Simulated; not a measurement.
# Bi2B3Br: from a guess to a relaxed structure

The task: take a trial cell of Bi2B3Br to zero force and stress.

Method: DFT PBE, scalar-relativistic, plane waves, PAW.

## 1. The starting structure

The structure is hexagonal, space group P6/mmm (No. 191). The conventional cell has a = 5.823 Å, b = 5.823 Å, c = 4.456 Å, α = 90.00°, β = 90.00°, γ = 120.00°. B (site symmetry mmm) is surrounded by 2 Bi at 1.68 Å. Bi (site symmetry -6m2) has 3 B at 1.68 Å as nearest neighbours. Br (site symmetry 6/mmm) has 12 B at 3.67 Å and 12 Bi at 4.03 Å as nearest neighbours.

Structure file:

```cif
data_structure
_symmetry_space_group_name_H-M 'P 1'
_symmetry_Int_Tables_number 1
_cell_length_a 5.8231
_cell_length_b 5.8231
_cell_length_c 4.4555
_cell_angle_alpha 90.000
_cell_angle_beta 90.000
_cell_angle_gamma 120.000
_cell_volume 130.84
loop_
_atom_site_label
_atom_site_type_symbol
_atom_site_fract_x
_atom_site_fract_y
_atom_site_fract_z
_atom_site_occupancy
B1 B 0.50000 0.00000 0.00000 1
B2 B 0.00000 0.50000 0.00000 1
B3 B 0.50000 0.50000 0.00000 1
Bi1 Bi 0.33333 0.66667 0.00000 1
Bi2 Bi 0.66667 0.33333 0.00000 1
Br1 Br 0.00000 0.00000 0.50000 1
```

Recipe of the guess: random cell by space group and Wyckoff sites (P6/mmm, No. 191). Its size is a rough estimate.

## 2. The guess as it stands, on a coarse mesh

Contents of input.yaml:

```yaml
crystal:
  lattice:
    - [5.82306768, 0.0, 0.0]
    - [-2.91153384, 5.04292454, 0.0]
    - [0.0, 0.0, 4.45550704]
  atoms:
    - { symbol: B, position: [0.5, 0.0, 0.0] }
    - { symbol: B, position: [0.0, 0.5, 0.0] }
    - { symbol: B, position: [0.5, 0.5, 0.0] }
    - { symbol: Bi, position: [0.33333333, 0.66666667, 0.0] }
    - { symbol: Bi, position: [0.66666667, 0.33333333, 0.0] }
    - { symbol: Br, position: [0.0, 0.0, 0.5] }
basis:
  ecutwfc: 420
kpoints:
  mp_grid: { grid: [3, 3, 4] }
hamiltonian:
  xc: pbe
scf:
  occupations: { method: gaussian, width: 0.1 }
  lower_state_search: "off"
output:
  forces: true
  stress: true
  eigenvalues: true
```

Launch:

```
$ dft run input.yaml --threads 1 --pin off --max-ram 2560MiB --backend cpu --events-out ev --progress --plain --runs-dir out
```

Log, cut to the lines that bear on the results:

```text
[...]
SCF converged after 7 iterations
Free energy (F): -28011.191377 eV
[...]
E sigma→0 (E₀):  -28011.178154 eV
Entropy (-TS):   -0.026446 eV (-4.408 meV/atom)
Fermi energy:    7.234921 eV
[...]
--- Forces (eV/Å), atoms counted from 1 ---
  atom   1  B      0.00000000     0.00000000     0.00000000
  atom   2  B     -0.00000000    -0.00000000     0.00000000
  atom   3  B      0.00000000    -0.00000000     0.00000000
  atom   4  Bi    -0.00000000    -0.00000000    -0.00000000
  atom   5  Bi    -0.00000000     0.00000000     0.00000000
  atom   6  Br     0.00000000    -0.00000000     0.00000000
[...]
--- Stress (GPa, compression-positive) ---
      116.891461       0.000000       0.000000
        0.000000     116.891461       0.000000
        0.000000       0.000000      -1.772167
  P = ⅓ Tr σ = 77.3369 GPa (773.369 kbar)
--- Band table (eV; the first three rows and the last of 9) ---
[...]
```

It took 2.2 s on 1 thread of Arm Neoverse V2, shared host; peak memory 0.36 GiB.

Read-out: pressure 77.3 GPa, largest force 0.00 eV/Å, gap on this mesh none (metal). A cheap, loose relaxation comes first.

[end of part 1 of 3]
